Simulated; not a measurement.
# TiW2C3: what a guessed cell relaxes into, part 3 of 3

Where does this trial cell of TiW2C3 go when cell and atoms are let free?

DFT PBE, scalar-relativistic, plane waves, PAW. Earlier steps stand in the parts before.

## (4) Spin check on a coarse mesh

input.yaml reads:

```yaml
crystal:
  lattice:
    - [5.1071102021, 0.0, 0.0]
    - [-2.553555101, 4.4228871749, 0.0]
    - [0.0, 0.0, 2.8147986888]
  atoms:
    - { symbol: Ti, position: [0.0, 0.0, 0.0], spin: 1.0 }
    - { symbol: W, position: [0.6666666667, 0.3333333333, 0.0] }
    - { symbol: W, position: [0.3333333333, 0.6666666667, 0.0] }
    - { symbol: C, position: [0.0, 0.6579726262, 0.5] }
    - { symbol: C, position: [0.6579726262, 0.0, 0.5] }
    - { symbol: C, position: [0.3420273738, 0.3420273738, 0.5] }
basis:
  ecutwfc: 420
kpoints:
  mp_grid: { grid: [6, 6, 6] }
hamiltonian:
  xc: pbe
scf:
  occupations: { method: gaussian, width: 0.1 }
  lower_state_search: "off"
output:
  forces: true
  stress: true
  eigenvalues: true
  populations: true
magnetization:
  spin_polarized: true
```

The run is started by

```
$ dft run input.yaml --threads 1 --pin off --max-ram 2560MiB --backend cpu --events-out ev --progress --plain --runs-dir out
```

The log of the run, cut to the lines that bear on the results:

```text
[...]
SCF converged after 16 iterations
Magnetization: -0.0000 μB (26.0000 up, 26.0000 down)
Absolute magnetization: 0.0000 μB (∫|ρ↑−ρ↓|, with the PAW one-centre terms)
Spin contamination: 0.0000 ħ² per cell (⟨S²⟩ above its minimum at these occupations)
[...]
        0.000000       0.000000      -0.324918
  P = ⅓ Tr σ = -0.1993 GPa (-1.993 kbar)
--- Band table (eV; the first three rows and the last of 56) ---
[...]
--- Löwdin populations: 6 sites ---
  site symbol       q [e]    m [muB]
     0     Ti     11.2590    -0.0000
     1      W     13.1692    -0.0000
     2      W     13.1692    -0.0000
     3      C      4.7311    -0.0000
     4      C      4.7311    -0.0000
     5      C      4.7311    -0.0000
  spilling = 0.004024 (of n_electrons = 52.000000)
```

Wall time 11 s (1 thread of Intel Xeon 6975P-C (Granite Rapids), shared host); peak memory 0.43 GiB.

By site:

```
atom  Löwdin electrons
 Ti1             11.26
  W2             13.17
  W3             13.17
  C4              4.73
  C5              4.73
  C6              4.73
```

The Löwdin counts miss 0.21 of the 52 electrons, which the atomic orbitals do not span, so they are no charges.

The same cell is solved with trial moments on Ti. The largest site moment that stays is 0.00 μB and the cell's total 0.00 μB. The workflow keeps spin only above 0.25 μB on a site, so the next run goes without spin.

## (5) Full relaxation

The end of the coarse run is made exact in the group found at a tolerance of 0.06 Å and reduced to its primitive cell.

input.yaml reads:

```yaml
crystal:
  lattice:
    - [5.1071102021, 0.0, 0.0]
    - [-2.553555101, 4.4228871749, 0.0]
    - [0.0, 0.0, 2.8147986888]
  atoms:
    - { symbol: Ti, position: [0.0, 0.0, 0.0] }
    - { symbol: W, position: [0.6666666667, 0.3333333333, 0.0] }
    - { symbol: W, position: [0.3333333333, 0.6666666667, 0.0] }
    - { symbol: C, position: [0.0, 0.6579726262, 0.5] }
    - { symbol: C, position: [0.6579726262, 0.0, 0.5] }
    - { symbol: C, position: [0.3420273738, 0.3420273738, 0.5] }
basis:
  ecutwfc: 420
kpoints:
  mp_grid: { grid: [12, 12, 14] }
hamiltonian:
  xc: pbe
scf:
  occupations: { method: gaussian, width: 0.1 }
output:
  forces: true
  stress: true
  eigenvalues: true
  write_density: true
  write_potential: true
  elf: true
  volumetric_format: npy
relax:
  adjacent_minimum: "off"
  f_tol: 0.01
  max_steps: 80
  cell: { stress_tol: 0.05 }
```

The run is started by

```
$ dft run input.yaml --threads 1 --pin off --max-ram 2560MiB --backend cpu --events-out ev --progress --plain --runs-dir out
```

The log of the run:

```text
Warning: RAYON_NUM_THREADS=1 ignored (pool sized by the plan → 1); use --threads N
[... 10 set-up lines as earlier in the session ...]
Crystal: 6 atoms, lattice volume = 63.581 Å³
Basis set: ecut = 420 eV, 1275 PW (Γ), exchange–correlation on 72×72×40 points (8 copies of the dense FFT grid, shifted against one another)
Bands: 32, of which v1, the nominal top of the filled ones, is band 26 counted from 1 (25 counted from 0)
[... 1 set-up line as earlier in the session ...]
Space group: P-62m (ITA 189), of the structure as read, at distance tolerance 4.0e-5 Å
k-points: 152 of 2016 (time reversal used)
[... 10 set-up lines as earlier in the session ...]
SCF iter   1: F=—  HF=-24022.624510 eV  |F-HF|=—  |Δ(HF+E_count)|=         —  Δρ=1.19e-2  dr2=9.16e-2  ethr=1.77e-3  ⟨swp⟩=5.1  Hψ=19911  notcnv=0  defer=3
preconditioner: auto → Kerker (q_TF=auto, 2.638 Å⁻¹)  [metal: Δε(μ)=0.003 eV  Ē_g=7.427 eV  σ=0.100 eV  W_gap=0.02  n_scr=14 (ndim 8)  ℏωp=24.6 eV  f_vac=0.000  D(μ)=4.17/eV (n_scr^D=44)]
SCF iter   2: F=—  HF=-24022.618008 eV  |F-HF|=—  |Δ(HF+E_count)|=   6.50e-3  Δρ=6.04e-3  dr2=2.24e-2  ethr=1.76e-4  ⟨swp⟩=2.0  Hψ=6431  notcnv=0  defer=133
SCF iter   3: F=—  HF=-24022.616950 eV  |F-HF|=—  |Δ(HF+E_count)|=   1.06e-3  Δρ=1.05e-3  dr2=6.60e-4  ethr=4.30e-5  ⟨swp⟩=2.0  Hψ=5503  notcnv=0  defer=136
SCF iter   4: F=—  HF=-24022.616912 eV  |F-HF|=—  |Δ(HF+E_count)|=   3.82e-5  Δρ=2.05e-4  dr2=2.78e-5  ethr=1.27e-6  ⟨swp⟩=2.2  Hψ=6548  notcnv=0  defer=137
SCF iter   5: F=—  HF=-24022.616904 eV  |F-HF|=—  |Δ(HF+E_count)|=   8.44e-6  Δρ=3.03e-5  dr2=3.61e-7  ethr=5.34e-8  ⟨swp⟩=2.4  Hψ=6749  notcnv=0  defer=162
SCF iter   6: F=-24022.616904 eV  HF=-24022.616904 eV  |F-HF|=1.40e-9  |Δ(HF+E_count)|=   1.02e-7  Δρ=6.46e-6  dr2=1.87e-8  ethr=1.92e-10  ⟨swp⟩=13.9  Hψ=34297  notcnv=0
SCF 1 converged in 6 iterations: F = -24022.616904 eV  dr2 = 1.87e-8
relax step   1: F+E_penalty+E_count = -24022.61690396 eV  Δ(F+E_penalty+E_count) = +0.000e0 eV  max|allowed force component| = 3.118e-2 eV/Å  Δτ_max = 0.0000 Å  P = +0.031 GPa  Ω = 63.581 Å³  (6 SCF iters, dr2 threshold 1.00e-7 eV, accepted)
[... 2 set-up lines as earlier in the session ...]
iter 1 solved again at ethr=2.65e-7 eV; its pass at ethr=3.10e-3 eV (dr2=1.38e-4 eV) is discarded
SCF iter   1: F=—  HF=-24022.617002 eV  |F-HF|=—  |Δ(HF+E_count)|=         —  Δρ=3.20e-4  dr2=1.40e-4  ethr=2.65e-7  ⟨swp⟩=2.0  Hψ=23594  notcnv=0
preconditioner: auto → Kerker (q_TF=auto, 2.638 Å⁻¹)  [metal: Δε(μ)=0.013 eV  Ē_g=7.473 eV  σ=0.100 eV  W_gap=0.07  n_scr=14 (ndim 8)  ℏωp=24.6 eV  f_vac=0.000  D(μ)=4.29/eV (n_scr^D=44)]
SCF iter   2: F=—  HF=-24022.616988 eV  |F-HF|=—  |Δ(HF+E_count)|=   1.45e-5  Δρ=1.76e-4  dr2=4.43e-5  ethr=2.65e-7  ⟨swp⟩=1.0  Hψ=4868  notcnv=0
SCF iter   3: F=—  HF=-24022.616966 eV  |F-HF|=—  |Δ(HF+E_count)|=   2.17e-5  Δρ=3.01e-5  dr2=1.23e-6  ethr=8.51e-8  ⟨swp⟩=2.2  Hψ=5752  notcnv=0
iter 4 did not close the SCF: its close was put off for the readings that it lacked (scf_convergence_deferred on its scf_iter line)
SCF iter   4: F=-24022.616966 eV  HF=-24022.616966 eV  |F-HF|=2.12e-8  |Δ(HF+E_count)|=   4.03e-7  Δρ=9.70e-6  dr2=5.92e-8  ethr=2.37e-9  ⟨swp⟩=2.0  Hψ=6080  notcnv=0
iter 5 did not close the SCF: its close was put off for the readings that it lacked (scf_convergence_deferred on its scf_iter line)
SCF iter   5: F=-24022.616966 eV  HF=-24022.616966 eV  |F-HF|=2.25e-9  |Δ(HF+E_count)|=   9.17e-9  Δρ=2.63e-6  dr2=4.32e-9  ethr=1.14e-10  ⟨swp⟩=2.0  Hψ=7008  notcnv=0
SCF iter   6: F=-24022.616966 eV  HF=-24022.616966 eV  |F-HF|=8.73e-11  |Δ(HF+E_count)|=  1.24e-10  Δρ=5.15e-7  dr2=1.98e-10  ethr=8.30e-12  ⟨swp⟩=5.4  Hψ=25986  notcnv=0
SCF 2 converged in 6 iterations: F = -24022.616966 eV  dr2 = 1.98e-10
relax step   2: F+E_penalty+E_count = -24022.61696584 eV  Δ(F+E_penalty+E_count) = -6.189e-5 eV  max|allowed force component| = 3.531e-3 eV/Å  Δτ_max = 0.0018 Å  P = +0.037 GPa  Ω = 63.581 Å³  energy of the carried Pulay correction = +5.704e-7 eV  (6 SCF iters, dr2 threshold 6.86e-8 eV, accepted)
Crystal: 6 atoms, lattice volume = 63.604 Å³
iter 1 solved again at ethr=5.06e-8 eV; its pass at ethr=3.10e-3 eV (dr2=2.63e-5 eV) is discarded
SCF iter   1: F=—  HF=-24022.616992 eV  |F-HF|=—  |Δ(HF+E_count)|=         —  Δρ=1.41e-4  dr2=2.80e-5  ethr=5.06e-8  ⟨swp⟩=2.0  Hψ=23593  notcnv=0
preconditioner: auto → Kerker (q_TF=auto, 2.638 Å⁻¹)  [metal: Δε(μ)=0.013 eV  Ē_g=7.471 eV  σ=0.100 eV  W_gap=0.07  n_scr=14 (ndim 8)  ℏωp=24.6 eV  f_vac=0.000  D(μ)=4.29/eV (n_scr^D=44)]
SCF iter   2: F=—  HF=-24022.616976 eV  |F-HF|=—  |Δ(HF+E_count)|=   1.69e-5  Δρ=7.75e-5  dr2=9.15e-6  ethr=5.06e-8  ⟨swp⟩=1.0  Hψ=4866  notcnv=0
SCF iter   3: F=—  HF=-24022.616974 eV  |F-HF|=—  |Δ(HF+E_count)|=   2.01e-6  Δρ=1.26e-5  dr2=2.51e-7  ethr=1.76e-8  ⟨swp⟩=2.4  Hψ=6243  notcnv=0
iter 4 did not close the SCF: its close was put off for the readings that it lacked (scf_convergence_deferred on its scf_iter line)
SCF iter   4: F=-24022.616973 eV  HF=-24022.616973 eV  |F-HF|=2.15e-9  |Δ(HF+E_count)|=   6.83e-8  Δρ=4.27e-6  dr2=7.65e-9  ethr=4.83e-10  ⟨swp⟩=2.0  Hψ=6253  notcnv=0
iter 5 did not close the SCF: its close was put off for the readings that it lacked (scf_convergence_deferred on its scf_iter line)
SCF iter   5: F=-24022.616973 eV  HF=-24022.616973 eV  |F-HF|=1.09e-10  |Δ(HF+E_count)|=  7.93e-10  Δρ=7.03e-7  dr2=2.81e-10  ethr=1.47e-11  ⟨swp⟩=2.0  Hψ=7784  notcnv=0
SCF iter   6: F=-24022.616973 eV  HF=-24022.616973 eV  |F-HF|=2.55e-11  |Δ(HF+E_count)|=  3.27e-11  Δρ=1.91e-7  dr2=4.11e-11  ethr=1.00e-12  ⟨swp⟩=5.3  Hψ=23393  notcnv=0
SCF 3 converged in 6 iterations: F = -24022.616973 eV  dr2 = 4.11e-11
relax step   3: F+E_penalty+E_count = -24022.61697345 eV  Δ(F+E_penalty+E_count) = -7.604e-6 eV  max|allowed force component| = 1.066e-3 eV/Å  Δτ_max = 0.0004 Å  P = -0.034 GPa  Ω = 63.604 Å³  energy of the carried Pulay correction = -4.110e-5 eV  (6 SCF iters, dr2 threshold 1.60e-7 eV, accepted)
[... 16 lines left out ...]
relax step   4: F+E_penalty+E_count = -24022.61701023 eV  Δ(F+E_penalty+E_count) = -3.678e-5 eV  max|allowed force component| = 1.066e-3 eV/Å  Δτ_max = 0.0000 Å  P = -0.033 GPa  Ω = 63.604 Å³  stress off target by 5.55e-2 GPa  SCF on the basis re-selected at this cell (its energy is not comparable with the rows above)  (7 SCF iters)
[... 14 lines left out ...]
relax step   5: F+E_penalty+E_count = -24022.61702619 eV  Δ(F+E_penalty+E_count) = -1.597e-5 eV  max|allowed force component| = 6.431e-5 eV/Å  Δτ_max = 0.0000 Å  P = +0.015 GPa  Ω = 63.596 Å³  energy of the carried Pulay correction = +1.522e-5 eV  (6 SCF iters, accepted)
iter 1 solved again at ethr=2.09e-8 eV; its pass at ethr=3.10e-3 eV (dr2=1.09e-5 eV) is discarded
SCF iter   1: F=—  HF=-24022.617023 eV  |F-HF|=—  |Δ(HF+E_count)|=         —  Δρ=7.65e-7  dr2=1.19e-10  ethr=2.09e-8  ⟨swp⟩=3.1  Hψ=34126  notcnv=0
eigensolver tolerance schedule: the retry pair's looser diagonalisation over-reported the residual by 91150.22 of it (diagonalisation noise at 1.60 of the residual, at the tolerance the schedule requests for it); recorded, not acted on — ethr = c·dr2/N_el stays at c = 1.0e-1
SCF iter   2: F=—  HF=-24022.617013 eV  |F-HF|=—  |Δ(HF+E_count)|=   9.89e-6  Δρ=4.63e-7  dr2=3.04e-11  ethr=1.00e-12  ⟨swp⟩=3.9  Hψ=12074  notcnv=0
iter 3 did not close the SCF: its close was put off for the readings that it lacked (scf_convergence_deferred on its scf_iter line)
SCF iter   3: F=-24022.617013 eV  HF=-24022.617013 eV  |F-HF|=1.09e-11  |Δ(HF+E_count)|=  2.91e-11  Δρ=2.90e-7  dr2=1.19e-11  ethr=1.00e-12  ⟨swp⟩=1.0  Hψ=4864  notcnv=0
iter 4 did not close the SCF: its close was put off for the readings that it lacked (scf_convergence_deferred on its scf_iter line)
SCF iter   4: F=-24022.617013 eV  HF=-24022.617013 eV  |F-HF|=0.00e0  |Δ(HF+E_count)|=  2.18e-11  Δρ=2.84e-8  dr2=3.38e-13  ethr=1.00e-12  ⟨swp⟩=1.0  Hψ=4864  notcnv=0
iter 5 did not close the SCF: its close was put off for the readings that it lacked (scf_convergence_deferred on its scf_iter line)
SCF iter   5: F=-24022.617013 eV  HF=-24022.617013 eV  |F-HF|=1.46e-11  |Δ(HF+E_count)|=  7.28e-12  Δρ=1.23e-8  dr2=9.05e-14  ethr=1.00e-12  ⟨swp⟩=1.0  Hψ=4864  notcnv=0
iter 6 did not close the SCF: its close was put off for the readings that it lacked (scf_convergence_deferred on its scf_iter line)
SCF iter   6: F=-24022.617013 eV  HF=-24022.617013 eV  |F-HF|=1.46e-11  |Δ(HF+E_count)|=  1.46e-11  Δρ=7.24e-9  dr2=1.99e-14  ethr=1.00e-12  ⟨swp⟩=1.0  Hψ=4864  notcnv=0
SCF iter   7: F=-24022.617013 eV  HF=-24022.617013 eV  |F-HF|=0.00e0  |Δ(HF+E_count)|=  1.46e-11  Δρ=2.92e-9  dr2=2.85e-15  ethr=1.00e-12  ⟨swp⟩=2.2  Hψ=12272  notcnv=0
SCF 6 converged in 7 iterations: F = -24022.617013 eV  dr2 = 2.85e-15
relax step   6: F+E_penalty+E_count = -24022.61701265 eV  Δ(F+E_penalty+E_count) = +1.355e-5 eV  max|allowed force component| = 6.437e-5 eV/Å  Δτ_max = 0.0000 Å  P = +0.015 GPa  Ω = 63.596 Å³  stress off target by 2.19e-2 GPa  SCF on the basis re-selected at this cell (its energy is not comparable with the rows above)  (7 SCF iters)
basis re-selected at this cell: Δ(F+E_penalty+E_count) = +1.355e-5 eV, ΔP = -0.000 GPa vs the last step (what re-selecting the basis moved, of the pressure what is left beyond the Pulay correction that the steps carried, after the strain that the cell walked since its last selection, with what the two solves' SCF thresholds leave and, on support functions, any second-order correction that the steps lacked; it is no measure of the basis error at this ecutwfc). This SCF's stress stands 2.19e-2 GPa from its target on what of the cell is left free (relax.cell.stress_tol is 5.00e-2 GPa) and its largest allowed force component is 6.44e-5 eV/Å (relax.f_tol is 1.00e-2 eV/Å): within both
SCF converged after 7 iterations
Free energy (F): -24022.617013 eV
Harris-Foulkes:  -24022.617013 eV  (|F-HF|=0.00e0)
Internal energy: -24022.595545 eV  (E = F + TS)
E sigma→0 (E₀):  -24022.606279 eV
Entropy (-TS):   -0.021468 eV (-3.578 meV/atom)
Fermi energy:    17.809531 eV
--- Per-component energies (eV) ---
  E_band       = -260.179473
  E_kinetic    = 1442.877562
  E_local      = -2205.279411  (includes V_loc(G=0)·N_el)
  E_nonlocal   = 84.877373
  E_hartree    = 818.851604
  E_xc         = -778.598725
  E_vxc        = -782.469580  (∫ρ·V_xc dr)
  E_paw        = -18467.932650  (= ΣΔE_a)
  E_vpaw       = -437.888641  (= ΣTr[D̂ρ^β])
  E_aug_tail   = 0.000016  (compensation charges beyond the density's cutoff)
  E_ewald      = -4917.391313
  E_smearing   = -0.021468  (= −TS)
  E_closure    = 0.000000  (closes the sum)
  Σ components = -24022.617013   (vs F -24022.617013, Δ=0.00e0)
--- Forces (eV/Å), atoms counted from 1 ---
  atom   1  Ti     0.00000000     0.00000000     0.00000000
  atom   2  W     -0.00000000    -0.00000000     0.00000000
  atom   3  W     -0.00000000     0.00000000     0.00000000
  atom   4  C     -0.00003219     0.00005575     0.00000000
  atom   5  C      0.00006437    -0.00000000     0.00000000
  atom   6  C     -0.00003219    -0.00005575     0.00000000
  max |Σ_I F_I| component: 8.79e-17 eV/Å
--- Stress (GPa, compression-positive) ---
        0.011436      -0.000000       0.000000
       -0.000000       0.011436       0.000000
        0.000000       0.000000       0.021931
  P = ⅓ Tr σ = 0.0149 GPa (0.149 kbar)
--- Band table (eV; the first three rows and the last of 152) ---
  k-point 0: bands = ["-55.9109", "-55.8743", "-38.2589", "-20.4064", "-20.4064", "-20.0785", "-20.0785", "-19.8336", "-19.7606", "-14.6386", "-14.6386", "-14.1474", "4.3361", "8.0569", "8.0569", "11.4554", "13.0999", "13.7796", "13.7796", "15.3049", "15.4099", "15.4099", "15.4329", "15.4329", "18.6993", "19.3682", "19.3682", "19.4534", "19.4534", "20.1039", "20.4232", "21.3260"]
  k-point 1: bands = ["-55.9087", "-55.8722", "-38.2559", "-20.4012", "-20.4012", "-20.0743", "-20.0743", "-19.8734", "-19.7982", "-14.6351", "-14.6351", "-14.1735", "4.4564", "8.0475", "8.0475", "11.6576", "13.2358", "13.6599", "13.6599", "15.1748", "15.1748", "15.2074", "15.5303", "15.5303", "18.6721", "18.6721", "18.7058", "20.1843", "20.3653", "20.3653", "20.4883", "21.0128"]
  k-point 2: bands = ["-55.9026", "-55.8662", "-38.2475", "-20.3866", "-20.3866", "-20.0625", "-20.0625", "-19.9840", "-19.9022", "-14.6254", "-14.6254", "-14.2459", "4.8058", "8.0174", "8.0174", "12.2421", "13.3095", "13.3095", "13.5683", "14.8448", "14.8448", "14.9132", "15.5442", "15.5442", "18.2418", "18.2418", "18.8539", "20.3286", "20.3286", "20.4219", "20.6778", "21.4560"]
  k-point 151: bands = ["-55.8488", "-55.8488", "-38.1980", "-20.5406", "-20.5406", "-20.3370", "-20.1490", "-20.1490", "-19.9487", "-14.6580", "-14.5699", "-14.5699", "7.2984", "7.7495", "7.7495", "12.0638", "12.0638", "12.4691", "14.1020", "14.5310", "14.5310", "14.8959", "15.7643", "15.7643", "17.3571", "17.3802", "17.3802", "20.6370", "20.7725", "20.7725", "22.6537", "23.1450"]
--- Relaxed structure (4 steps of the walk, 4 accepted, 2 SCFs on fresh bases) ---
  F+E_penalty+E_count = -24022.61701265 eV   max|allowed force component| = 6.437e-5 eV/Å   (the final SCF, on the basis selected at the relaxed cell)
  cell:  # Å, volume = 63.5956 Å³
    - [5.107168051966075, -2.8867765687920745e-11, 0.0]
    - [-2.5535840259580365, 4.422937274413338, 0.0]
    - [0.0, 0.0, 2.8153754744250423]
  atoms:
    - { symbol: Ti, position: [7.397165747422119e-21, 1.634229903990457e-20, 0.0] }
    - { symbol: W, position: [0.6666666666666667, 0.33333333333333326, 0.0] }
    - { symbol: W, position: [0.3333333333333333, 0.6666666666666667, 0.0] }
    - { symbol: C, position: [-1.1102230246251565e-16, 0.6575386034320477, 0.5] }
    - { symbol: C, position: [0.6575386034320476, 6.016892146327047e-20, 0.5] }
    - { symbol: C, position: [0.3424613965679521, 0.3424613965679521, 0.5] }
```

Run time: 89 s. Hardware: 1 thread of Intel Xeon 6975P-C (Granite Rapids), shared host; peak memory 0.58 GiB.

Step by step:

| step | energy from step 1 (eV/cell) | largest force component (eV/Å) | pressure (GPa) | volume (Å³) |
| --- | --- | --- | --- | --- |
| 1 | 0.0000 | 0.0312 | 0.03 | 63.58 |
| 2 | -0.0001 | 0.0035 | 0.04 | 63.58 |
| 3 | -0.0001 | 0.0011 | -0.03 | 63.60 |
| 4 | -0.0001 | 0.0011 | -0.03 | 63.60 |
| 5 | -0.0001 | 0.0001 | 0.02 | 63.60 |
| 6 | -0.0001 | 0.0001 | 0.01 | 63.60 |

Step 1 is the start. Steps 4, 6 each repeat the geometry before them on a plane-wave basis chosen anew, so the energy can jump there without any move.

|  | before | after | change |
| --- | --- | --- | --- |
| a (Å) | 5.107 | 5.107 | 0.0 % |
| b (Å) | 5.107 | 5.107 | 0.0 % |
| c (Å) | 2.815 | 2.815 | 0.0 % |
| volume (Å³/atom) | 10.60 | 10.60 | 0.0 % |
| shortest distance (Å) | 2.192 | 2.191 | 0.0 % |
| space group (0.01 Å) | P-62m | P-62m | same |

The run keeps the 12 symmetry operations of the start, so it could not have lowered the symmetry.

Density in a lattice plane of the grid's cell (edges 5.11 and 5.11 Å, at 0.000 of the third edge), which holds Ti and W.

Ten even steps from ' ' (0.20 e/Å³) to '@' (10.16 e/Å³):
```
%%**--..                                ..==##%%
==::..                                  ..--++**
..                ......                  ..::::
              ..::----::..                      
            ::--======--::                      
          ::========++--..                      
        ..--====--====::                        
        ::--========::..                        
        ..--====--::..                          
        ....::....              ....::....      
                            ..::--====--..      
                          ..::========--::      
                          ::====--====--..      
                        ..--++========::        
                        ::--======--::          
                        ..::----::..            
..::::..                  ......                
++**++--..                                  ..::
%%%%##==..                                ..--**
@@@@**::                                  ::**@@
```
Columns run along the first of these edges and rows up along the second, over one cell in 24 and 20 even steps from the bottom left corner. Atoms in the plane (fractional): Ti at (0.00, 0.00), W at (0.67, 0.33), W at (0.33, 0.67).

ELF in the same plane.

Ten even steps from ' ' (0.00) to '@' (0.73):
```
::**%%++::::==++**++==----::::----::..::++%%**::
####++::::--====--------::::::::--::..::**%%%%##
++::..::--------++**##**==::::::--::..::++##%%##
....::------==##@@@@@@@@##==::------....::----::
..::::::::==%%@@####%%@@%%==--======::::........
::--::::==##@@++..::##@@%%==--++**++==--::::::::
--::::::**@@##::  ==@@@@++--==**##++====--------
----::==##@@##++**%%%%**--==****++==----::::::--
----::==%%@@@@@@@@##++----++++==--======--::::--
====--==**%%%%##++--::--====--==**%%%%##++--::--
++++----======--::::--------++%%@@@@@@@@##==--==
****==----::::::::----::::++%%%%**++##@@%%==--++
##**++==------------::::==%%%%==  ::##@@##====**
**==----::::::::--::::--##@@##::..++@@%%++--++**
::::..........::--::::==%%@@%%####@@%%++--======
::------......::----::==%%@@@@@@%%**==------::..
**##%%**==::..::------==++****++==::::----::..--
%%##%%%%**::..--======--------::::::::::..::++%%
::::**%%**::::==++**++==----::::::::::....++%%**
  ..##%%==::::++####**++==--------::....--##**..
```
Columns run along the first of these edges and rows up along the second, over one cell in 24 and 20 even steps from the bottom left corner. Atoms in the plane (fractional): Ti at (0.00, 0.00), W at (0.67, 0.33), W at (0.33, 0.67).

Both are smooth fields of the valence electrons: close to the nuclei they are not physical.

The highest ELF values outside the cores: 0.85 beside C, off the lines to its neighbours, 0.8 Å from C; 0.80 in the shell around C, 0.7 Å from C; 0.54 between the atoms, 1.7 Å from W.

## (6) Outcome

This closing draws on all 3 parts. Changes of volume or cell count from the first structure of part 1.

```
                              quantity                                                                       value
symmetry at the end (tolerance 0.05 Å)                                                 space group P-62m (No. 189)
                     conventional cell  a = 5.107 Å, b = 5.107 Å, c = 2.815 Å, α = 90.00°, β = 90.00°, γ = 120.00°
                                volume                                                               10.60 Å³/atom
              energy over the elements                                                               -0.08 eV/atom
                       gap on the mesh                                                                none (metal)
```

What this shows: The space group P-62m (No. 189) is kept, and the volume per atom shrinks by 27.2 % from the first guess. It lies below the elements, which doesn't yet make it stable: competing phases were not computed in this session. No finished test with a distortion of lower symmetry is shown, so the end may be a saddle point. Spin-orbit coupling is left out for W. Other magnetic orders were not searched.
